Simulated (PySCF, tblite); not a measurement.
# C₁₁H₁₄O₂: changes of charge

Wanted: changes of charge for C₁₁H₁₄O₂ (`CC(C)(C)c1ccc(C(=O)O)cc1`).

Computed with tblite 0.8.0 and PySCF 2.14.0 and routines of our own; the level stands in each step. Atoms count from 0.

## Step 1: The starting structure

27 atoms, charge 0, multiplicity 1; geometry from: start built from the parent or by distance geometry.

## Step 2: Relaxing the molecule with GFN2-xTB

What the job is given:

```
{"job": {"kind": "relax", "xc": "GFN2-xTB", "basis": "xTB"}, "charge": 0, "multiplicity": 1}
C     -2.265600     1.103700     1.177500
C     -1.776400     0.210300     0.068200
C     -2.059300     0.761200    -1.291800
C     -2.359800    -1.168000     0.254500
C     -0.290500     0.028700     0.133700
C      0.469700     0.660900     1.062200
C      1.866000     0.494400     1.069100
C      2.461700    -0.315800     0.128000
C      3.904700    -0.472500     0.184100
O      4.451400    -1.209400    -0.675800
O      4.657300     0.178200     1.150100
C      1.675400    -0.974000    -0.841600
C      0.304300    -0.770100    -0.804000
H     -1.854600     0.807100     2.146600
H     -3.394900     0.951600     1.248200
H     -2.086400     2.171700     0.932100
H     -2.937200     0.266600    -1.752000
H     -1.202500     0.536000    -1.936100
H     -2.174800     1.878800    -1.240900
H     -1.714900    -1.814200     0.962800
H     -2.417500    -1.706100    -0.696400
H     -3.386500    -1.084000     0.704500
H      0.102500     1.322900     1.864400
H      2.456000     0.981600     1.836500
H      5.680200     0.087400     1.197800
H      2.142300    -1.602600    -1.572900
H     -0.290700    -1.271300    -1.583800
```

Started as:

```bash
$ OMP_NUM_THREADS=1 python redox_run.py task.json out
```

One launch serves the whole session: the jobs run in the order shown.

Standard output:

```text
step      E/eV     max force
  0   -1055.79461    4.351
  1   -1056.19050    4.469
  2   -1056.37892    1.245
  3   -1056.46694    0.825
  4   -1056.58600    0.610
  5   -1056.64394    0.428
  6   -1056.66615    0.293
  7   -1056.68125    0.202
  8   -1056.68949    0.179
  9   -1056.69723    0.177
 10   -1056.70562    0.207
 11   -1056.71696    0.275
 12   -1056.72954    0.261
 13   -1056.74050    0.200
 14   -1056.74872    0.200
 15   -1056.75653    0.221
 16   -1056.76638    0.248
 17   -1056.77740    0.260
 18   -1056.78607    0.159
 19   -1056.79144    0.163
 20   -1056.79527    0.156
 21   -1056.79915    0.175
 22   -1056.80292    0.130
 23   -1056.80587    0.110
 24   -1056.80827    0.109
 25   -1056.81114    0.146
 26   -1056.81541    0.179
 27   -1056.82093    0.179
 28   -1056.82599    0.130
 29   -1056.82924    0.122
 30   -1056.83121    0.117
 31   -1056.83309    0.102
 32   -1056.83574    0.121
 33   -1056.83864    0.133
 34   -1056.84146    0.101
 35   -1056.84364    0.077
 36   -1056.84552    0.090
 37   -1056.84721    0.091
 38   -1056.84903    0.086
 39   -1056.85083    0.088
 40   -1056.85322    0.097
 41   -1056.85611    0.120
 42   -1056.85890    0.098
 43   -1056.86028    0.132
 44   -1056.86213    0.099
 45   -1056.86356    0.081
 46   -1056.86770    0.081
 47   -1056.86934    0.086
 48   -1056.87205    0.081
 49   -1056.87378    0.089
 50   -1056.87531    0.071
 51   -1056.87605    0.120
 52   -1056.87689    0.058
 53   -1056.87748    0.041
 54   -1056.87796    0.041
 55   -1056.87828    0.051
 56   -1056.87885    0.051
 57   -1056.87939    0.051
 58   -1056.87996    0.049
 59   -1056.88046    0.044
 60   -1056.88096    0.048
 61   -1056.88144    0.049
 62   -1056.88181    0.033
 63   -1056.88206    0.031
 64   -1056.88226    0.033
 65   -1056.88247    0.031
 66   -1056.88267    0.032
 67   -1056.88285    0.039
 68   -1056.88298    0.032
 69   -1056.88309    0.018
 70   -1056.88316    0.018
 71   -1056.88322    0.016
 72   -1056.88327    0.018
 73   -1056.88331    0.014
 74   -1056.88336    0.014
 75   -1056.88341    0.012
 76   -1056.88344    0.011
 77   -1056.88347    0.012
 78   -1056.88350    0.010
 79   -1056.88353    0.010
```

Relaxation path: (not every step is listed)

| step | energy from step 0 (eV) | largest force (eV/Å) |
| --- | --- | --- |
| 0 | 0.0000 | 4.3507 |
| 1 | -0.3959 | 4.4694 |
| 2 | -0.5843 | 1.2455 |
| 3 | -0.6723 | 0.8253 |
| 4 | -0.7914 | 0.6103 |
| 5 | -0.8493 | 0.4278 |
| 6 | -0.8715 | 0.2928 |
| 7 | -0.8866 | 0.2023 |
| 8 | -0.8949 | 0.1793 |
| 14 | -0.9541 | 0.2004 |
| 20 | -1.0007 | 0.1556 |
| 26 | -1.0208 | 0.1787 |
| 32 | -1.0411 | 0.1207 |
| 38 | -1.0544 | 0.0862 |
| 44 | -1.0675 | 0.0992 |
| 50 | -1.0807 | 0.0713 |
| 56 | -1.0842 | 0.0509 |
| 62 | -1.0872 | 0.0328 |
| 68 | -1.0884 | 0.0320 |
| 74 | -1.0888 | 0.0136 |
| 75 | -1.0888 | 0.0124 |
| 76 | -1.0888 | 0.0110 |
| 77 | -1.0889 | 0.0117 |
| 78 | -1.0889 | 0.0100 |
| 79 | -1.0889 | 0.0101 |

Distances of close pairs at the start and the end, largest changes first:

| bond | before (Å) | after (Å) | change (Å) |
| --- | --- | --- | --- |
| C3–H19 | 1.155 | 1.088 | -0.067 |
| O10–H24 | 1.028 | 0.970 | -0.058 |
| C0–H14 | 1.142 | 1.088 | -0.054 |
| C8–O9 | 1.258 | 1.207 | -0.050 |
| C8–O10 | 1.387 | 1.345 | -0.041 |
| C1–C2 | 1.494 | 1.535 | +0.041 |
| C2–H18 | 1.125 | 1.088 | -0.037 |
| C3–H21 | 1.124 | 1.088 | -0.036 |

The final coordinates are the input of the step that follows.

## Step 3: Harmonic vibrations with GFN2-xTB

What the job is given:

```
{"job": {"kind": "ir", "xc": "GFN2-xTB", "basis": "xTB"}, "charge": 0, "multiplicity": 1}
C     -2.315093     1.048530     1.196944
C     -1.760597     0.166203     0.075400
C     -2.168000     0.783396    -1.270187
C     -2.382751    -1.230799     0.216905
C     -0.246759     0.041218     0.122219
C      0.538067     0.701361     1.063189
C      1.911900     0.550669     1.086651
C      2.541536    -0.274251     0.160995
C      4.000577    -0.486640     0.161171
O      4.593928    -1.198251    -0.612617
O      4.642585     0.193171     1.128371
C      1.769248    -0.929822    -0.795766
C      0.401037    -0.769333    -0.810901
H     -2.054135     0.648466     2.173960
H     -3.400373     1.081993     1.128038
H     -1.942880     2.066954     1.114928
H     -3.249668     0.888243    -1.319366
H     -1.847890     0.165526    -2.104447
H     -1.720442     1.768486    -1.384283
H     -2.068663    -1.689115     1.152437
H     -2.087283    -1.884489    -0.598809
H     -3.468127    -1.155381     0.216503
H      0.085505     1.346541     1.798285
H      2.502779     1.068791     1.825857
H      5.592529     0.005952     1.077926
H      2.264358    -1.564302    -1.515324
H     -0.171178    -1.290269    -1.563198
```

Standard output:

```text
mode    cm-1     km/mol
  1      36.9      1.95
  2      57.4      0.49
  3      61.6      0.02
  4     138.8      1.39
  5     160.8      0.02
  6     197.4      0.09
  7     219.7      0.02
  8     235.5      0.36
  9     271.6      0.95
 10     315.1      0.02
 11     322.9      0.07
 12     327.9      0.38
 13     372.7      0.09
 14     386.0      1.90
 15     424.9      6.92
 16     448.7      1.19
 17     490.9      4.21
 18     515.2     11.41
 19     570.8     28.50
 20     600.5     66.61
 21     605.7      0.23
 22     677.6     52.16
 23     678.4     63.18
 24     734.2     77.28
 25     797.3      8.14
 26     828.0      5.43
 27     873.1      0.15
 28     887.9      5.55
 29     921.0      0.08
 30     932.5      0.01
 31     961.6      1.71
 32     963.3      1.85
 33     964.3      0.10
 34    1003.8     17.27
 35    1035.3      0.45
 36    1036.1      0.22
 37    1108.2    301.08
 38    1138.9      5.65
 39    1148.3      3.74
 40    1151.4     70.09
 41    1208.1     16.39
 42    1227.3     11.14
 43    1234.0      8.94
 44    1269.6    177.33
 45    1278.6     43.69
 46    1298.3     62.39
 47    1332.6      5.28
 48    1398.7      2.42
 49    1406.3      3.96
 50    1410.0      7.48
 51    1429.6      1.04
 52    1481.1      6.81
 53    1490.9      0.19
 54    1493.2      0.20
 55    1501.0      0.56
 56    1504.9      4.02
 57    1514.5      3.12
 58    1518.8      6.92
 59    1572.1      2.29
 60    1597.9     84.04
 61    1752.5    499.95
 62    3025.7      3.23
 63    3026.8      7.98
 64    3029.7      1.49
 65    3032.8     47.99
 66    3033.6     74.11
 67    3038.1     77.10
 68    3041.0     46.79
 69    3048.9      9.04
 70    3052.2     40.02
 71    3087.9     17.28
 72    3099.4     23.79
 73    3101.0      6.58
 74    3116.5     23.89
 75    3459.8     41.34
ZPE 584.469  H(298)-E 621.567  G(298)-E 484.393 kJ/mol  S 460.08 J/(mol K)
```

Which atoms move in the most intense modes:

| cm⁻¹ | km/mol | atoms |
| --- | --- | --- |
| 734 | 77.3 | C8 38 %, C7 18 %, C4 16 % |
| 1108 | 301.1 | O10 34 %, C8 23 %, H24 12 % |
| 1151 | 70.1 | H24 39 %, C7 17 %, H23 14 % |
| 1270 | 177.3 | H26 23 %, C8 21 %, C1 12 %, C7 10 % |
| 1598 | 84.0 | C12 22 %, C11 22 %, C6 19 %, C5 19 % |
| 1752 | 499.9 | C8 63 %, O9 35 % |
| 3034 | 74.1 | H16 32 %, H21 21 %, H15 16 % |
| 3038 | 77.1 | H13 33 %, H15 25 %, H18 12 %, H19 11 % |

## Step 4: Geometry optimisation at PBE0-D3(BJ)/def2-SVP

Settings changed since step 3:

```diff
@@ -1,2 +1,2 @@
-{"job": {"kind": "ir", "xc": "GFN2-xTB", "basis": "xTB"}, "charge": 0, "multiplicity": 1}
+{"job": {"xc": "PBE0", "basis": "def2-SVP", "d3": "d3bj", "grid": 1, "kind": "geom"}, "charge": 0, "multiplicity": 1}
 C     -2.315093     1.048530     1.196944
```

Standard output:

```text
step   0  E = -577.02404357  max force = 0.014335
step   1  E = -577.02580938  max force = 0.003285
step   2  E = -577.02626941  max force = 0.003653
step   3  E = -577.02644497  max force = 0.003192
step   4  E = -577.02565476  max force = 0.009129
step   5  E = -577.02630090  max force = 0.005015
step   6  E = -577.02649179  max force = 0.000415
step   7  E = -577.02650119  max force = 0.000352
optimisation converged
```

It took 5.3 min on 1 thread of Arm Neoverse V2, shared host; peak memory 1.6 GiB.

Step by step: (the energy doesn't fall at every step)

| step | energy from step 0 (eV) | largest force component (eV/Å) |
| --- | --- | --- |
| 0 | 0.0000 | 0.7371 |
| 1 | -0.0481 | 0.1689 |
| 2 | -0.0606 | 0.1878 |
| 3 | -0.0653 | 0.1641 |
| 4 | -0.0438 | 0.4694 |
| 5 | -0.0614 | 0.2579 |
| 6 | -0.0666 | 0.0213 |
| 7 | -0.0669 | 0.0181 |

Distances of close pairs at the start and the end, largest changes first:

| bond | before (Å) | after (Å) | change (Å) |
| --- | --- | --- | --- |
| C2–H16 | 1.088 | 1.101 | +0.014 |
| C3–H20 | 1.086 | 1.100 | +0.014 |
| C3–H21 | 1.088 | 1.101 | +0.013 |
| C2–H17 | 1.086 | 1.100 | +0.013 |
| C0–H15 | 1.087 | 1.101 | +0.013 |
| C12–H26 | 1.079 | 1.092 | +0.013 |
| C0–H13 | 1.088 | 1.101 | +0.013 |
| C2–H18 | 1.088 | 1.101 | +0.013 |

The final coordinates are the input of the step that follows.

| at the end point | value |
| --- | --- |
| rotational constants (GHz, main isotopes) | 2.119, 0.390, 0.355 |
| dipole moment (D) | 2.34 |

## Step 5: Single point (C11H14O2): wB97X-D3(BJ)/ma-def2-SVP

Geometry: PBE0-D3(BJ)/def2-SVP.

What the job is given:

```
{"job": {"kind": "sp", "xc": "wB97X", "basis": "ma-def2-SVP", "d3": "d3bj", "grid": 2}, "charge": 0, "multiplicity": 1}
C     -2.313604     1.091205     1.156309
C     -1.769244     0.184765     0.051503
C     -2.152329     0.793152    -1.306009
C     -2.415756    -1.201302     0.197302
C     -0.249177     0.034873     0.123601
C      0.527177     0.657858     1.108324
C      1.909801     0.495705     1.152099
C      2.554660    -0.298824     0.202558
C      4.022501    -0.508237     0.203986
O      4.623751    -1.161477    -0.612482
O      4.641696     0.110450     1.220943
C      1.794458    -0.925522    -0.790957
C      0.418097    -0.759286    -0.824752
H     -2.092063     0.693875     2.158489
H     -3.407488     1.169532     1.065953
H     -1.901847     2.109743     1.089645
H     -3.245652     0.906269    -1.377620
H     -1.825713     0.162521    -2.145714
H     -1.695927     1.786499    -1.434329
H     -2.144861    -1.661765     1.159638
H     -2.100651    -1.886468    -0.603257
H     -3.513169    -1.117665     0.153826
H      0.053253     1.284959     1.863484
H      2.497091     0.988297     1.928517
H      5.584277    -0.089591     1.121173
H      2.309601    -1.543297    -1.529293
H     -0.152452    -1.262163    -1.608811
```

Standard output:

```text
coarse grid: 22800 points
cycle   1  E = -577.6671293654  dE =  2.710e+00  |g| = 9.174e-01  |ddm| = 1.547e+01
cycle   2  E = -577.6284058638  dE =  3.872e-02  |g| = 1.122e+00  |ddm| = 6.798e+00
cycle   3  E = -577.8480686137  dE = -2.197e-01  |g| = 1.323e-01  |ddm| = 4.840e+00
cycle   4  E = -577.8508173345  dE = -2.749e-03  |g| = 7.485e-02  |ddm| = 6.771e-01
cycle   5  E = -577.8519108096  dE = -1.093e-03  |g| = 1.046e-02  |ddm| = 2.870e-01
cycle   6  E = -577.8519420677  dE = -3.126e-05  |g| = 3.565e-03  |ddm| = 8.580e-02
cycle   7  E = -577.8519467052  dE = -4.638e-06  |g| = 1.260e-03  |ddm| = 2.790e-02
final grid: 220912 points
cycle   8  E = -577.9404333479  dE = -4.275e-05  |g| = 6.680e-03  |ddm| = 3.454e-01
cycle   9  E = -577.9404327752  dE =  5.727e-07  |g| = 7.414e-03  |ddm| = 6.746e-02
cycle  10  E = -577.9404424709  dE = -9.696e-06  |g| = 7.318e-04  |ddm| = 2.607e-02
cycle  11  E = -577.9404425692  dE = -9.838e-08  |g| = 3.946e-04  |ddm| = 3.490e-03
cycle  12  E = -577.9404426040  dE = -3.477e-08  |g| = 9.601e-05  |ddm| = 2.802e-03
cycle  13  E = -577.9404426070  dE = -2.972e-09  |g| = 2.756e-05  |ddm| = 5.438e-04
converged SCF energy = -577.9404426070
```

It took 42 s on 1 thread of Arm Neoverse V2, shared host; peak memory 1.6 GiB.

## Step 6: Single point (C11H14O2+ (doublet)): wB97X-D3(BJ)/ma-def2-SVP

Geometry: PBE0-D3(BJ)/def2-SVP, that of another charge or spin state.

Settings changed since step 5:

```diff
@@ -1,2 +1,2 @@
-{"job": {"kind": "sp", "xc": "wB97X", "basis": "ma-def2-SVP", "d3": "d3bj", "grid": 2}, "charge": 0, "multiplicity": 1}
+{"job": {"kind": "sp", "xc": "wB97X", "basis": "ma-def2-SVP", "d3": "d3bj", "grid": 2}, "charge": 1, "multiplicity": 2}
 C     -2.313604     1.091205     1.156309
```

Standard output:

```text
final grid: 220912 points
cycle   1  E = -577.6028757238  dE = -2.001e-10  |g| = 7.188e-06  |ddm| = 3.821e-05
converged SCF energy = -577.6028757238
```

Wall time 4.7 min (1 thread of Arm Neoverse V2, shared host); peak memory 1.9 GiB.

## Step 7: Optimising the geometry with GFN2-xTB

This step treats C11H14O2+ (doublet), labelled `CC(C)(C)[C]1C=CC(C(=O)O)=C[CH+]1` (the label fixes atoms and charge, not where charge and spin sit).

What the job is given:

```
{"job": {"kind": "relax", "xc": "GFN2-xTB", "basis": "xTB"}, "charge": 1, "multiplicity": 2}
C     -2.297400     1.085100     1.151000
C     -1.780000     0.193400     0.028500
C     -2.134900     0.785500    -1.302800
C     -2.418200    -1.186700     0.176700
C     -0.252400     0.031000     0.134900
C      0.516200     0.656100     1.099500
C      1.910200     0.501500     1.141100
C      2.566100    -0.289800     0.207600
C      4.031500    -0.515100     0.202800
O      4.614400    -1.164200    -0.607200
O      4.634800     0.106500     1.214100
C      1.786000    -0.932200    -0.791100
C      0.406900    -0.756900    -0.808200
H     -2.084600     0.692000     2.149600
H     -3.415000     1.186500     1.066500
H     -1.908200     2.111700     1.110600
H     -3.244500     0.912400    -1.374600
H     -1.829200     0.151100    -2.149200
H     -1.698000     1.792400    -1.425900
H     -2.135500    -1.658900     1.168500
H     -2.108200    -1.873900    -0.598100
H     -3.516100    -1.112800     0.153100
H      0.064600     1.300200     1.885300
H      2.483100     0.973900     1.923500
H      5.585900    -0.080800     1.124300
H      2.289400    -1.546400    -1.521000
H     -0.150200    -1.254500    -1.611000
```

Standard output:

```text
step      E/eV     max force
  0   -1043.23317    1.636
  1   -1043.41053    0.992
  2   -1043.43577    0.839
  3   -1043.44903    0.254
  4   -1043.45724    0.279
  5   -1043.46692    0.276
  6   -1043.47558    0.308
  7   -1043.48379    0.294
  8   -1043.48996    0.183
  9   -1043.49607    0.178
 10   -1043.49997    0.152
 11   -1043.50517    0.142
 12   -1043.50926    0.144
 13   -1043.51354    0.115
 14   -1043.51701    0.105
 15   -1043.51966    0.091
 16   -1043.52133    0.073
 17   -1043.52269    0.081
 18   -1043.52407    0.073
 19   -1043.52547    0.076
 20   -1043.52674    0.067
 21   -1043.52778    0.088
 22   -1043.52865    0.078
 23   -1043.52951    0.071
 24   -1043.53040    0.070
 25   -1043.53127    0.060
 26   -1043.53199    0.060
 27   -1043.53253    0.040
 28   -1043.53301    0.048
 29   -1043.53351    0.055
 30   -1043.53404    0.056
 31   -1043.53452    0.052
 32   -1043.53492    0.046
 33   -1043.53533    0.045
 34   -1043.53585    0.068
 35   -1043.53644    0.064
 36   -1043.53698    0.044
 37   -1043.53739    0.044
 38   -1043.53774    0.046
 39   -1043.53814    0.053
 40   -1043.53865    0.051
 41   -1043.53926    0.054
 42   -1043.53988    0.045
 43   -1043.54042    0.046
 44   -1043.54092    0.041
 45   -1043.54144    0.047
 46   -1043.54209    0.060
 47   -1043.54289    0.075
 48   -1043.54384    0.077
 49   -1043.54488    0.060
 50   -1043.54592    0.065
 51   -1043.54698    0.074
 52   -1043.54809    0.089
 53   -1043.54928    0.089
 54   -1043.55045    0.087
 55   -1043.55136    0.103
 56   -1043.55210    0.155
 57   -1043.55281    0.067
 58   -1043.55361    0.043
 59   -1043.55410    0.039
 60   -1043.55471    0.047
 61   -1043.55508    0.042
 62   -1043.55547    0.036
 63   -1043.55584    0.037
 64   -1043.55621    0.041
 65   -1043.55660    0.046
 66   -1043.55701    0.062
 67   -1043.55752    0.065
 68   -1043.55820    0.061
 69   -1043.55887    0.048
 70   -1043.55937    0.049
 71   -1043.55991    0.048
 72   -1043.56042    0.065
 73   -1043.56090    0.052
 74   -1043.56124    0.051
 75   -1043.56148    0.046
 76   -1043.56166    0.032
 77   -1043.56194    0.033
 78   -1043.56230    0.040
 79   -1043.56259    0.033
 80   -1043.56286    0.035
 81   -1043.56321    0.041
 82   -1043.56372    0.043
 83   -1043.56432    0.112
 84   -1043.56483    0.072
 85   -1043.56541    0.052
 86   -1043.56611    0.096
 87   -1043.56664    0.077
 88   -1043.56721    0.059
 89   -1043.56751    0.033
 90   -1043.56768    0.045
 91   -1043.56781    0.027
 92   -1043.56798    0.041
 93   -1043.56817    0.028
 94   -1043.56837    0.029
 95   -1043.56860    0.031
 96   -1043.56887    0.039
 97   -1043.56917    0.045
 98   -1043.56944    0.038
 99   -1043.56972    0.034
100   -1043.57000    0.075
101   -1043.57033    0.050
102   -1043.57063    0.040
103   -1043.57087    0.034
104   -1043.57108    0.029
105   -1043.57128    0.046
106   -1043.57142    0.028
107   -1043.57156    0.026
108   -1043.57172    0.029
109   -1043.57190    0.025
110   -1043.57207    0.025
111   -1043.57222    0.028
112   -1043.57235    0.026
113   -1043.57248    0.021
114   -1043.57259    0.023
115   -1043.57264    0.015
116   -1043.57268    0.016
117   -1043.57272    0.012
118   -1043.57278    0.013
119   -1043.57282    0.013
120   -1043.57285    0.009
```

Step by step: (not every step is listed)

| step | energy from step 0 (eV) | largest force (eV/Å) |
| --- | --- | --- |
| 0 | 0.0000 | 1.6361 |
| 1 | -0.1774 | 0.9916 |
| 2 | -0.2026 | 0.8393 |
| 3 | -0.2159 | 0.2544 |
| 4 | -0.2241 | 0.2788 |
| 5 | -0.2338 | 0.2755 |
| 6 | -0.2424 | 0.3078 |
| 7 | -0.2506 | 0.2941 |
| 8 | -0.2568 | 0.1835 |
| 18 | -0.2909 | 0.0734 |
| 28 | -0.2998 | 0.0479 |
| 38 | -0.3046 | 0.0463 |
| 48 | -0.3107 | 0.0773 |
| 58 | -0.3204 | 0.0435 |
| 68 | -0.3250 | 0.0613 |
| 78 | -0.3291 | 0.0398 |
| 88 | -0.3340 | 0.0594 |
| 98 | -0.3363 | 0.0383 |
| 108 | -0.3385 | 0.0295 |
| 115 | -0.3395 | 0.0146 |
| 116 | -0.3395 | 0.0164 |
| 117 | -0.3395 | 0.0123 |
| 118 | -0.3396 | 0.0127 |
| 119 | -0.3397 | 0.0127 |
| 120 | -0.3397 | 0.0092 |

Close pairs (by a distance rule), those that changed most:

| bond | before (Å) | after (Å) | change (Å) |
| --- | --- | --- | --- |
| C3–H19 | 1.134 | 1.087 | -0.048 |
| C0–H14 | 1.125 | 1.087 | -0.038 |
| C1–C3 | 1.528 | 1.561 | +0.034 |
| C5–H22 | 1.112 | 1.078 | -0.033 |
| C2–H16 | 1.119 | 1.087 | -0.032 |
| C7–C11 | 1.421 | 1.395 | -0.026 |
| C7–C8 | 1.483 | 1.507 | +0.025 |
| C1–C4 | 1.540 | 1.516 | -0.024 |

The final coordinates are the input of the step that follows.

(Part 1 of 2 ends here.)
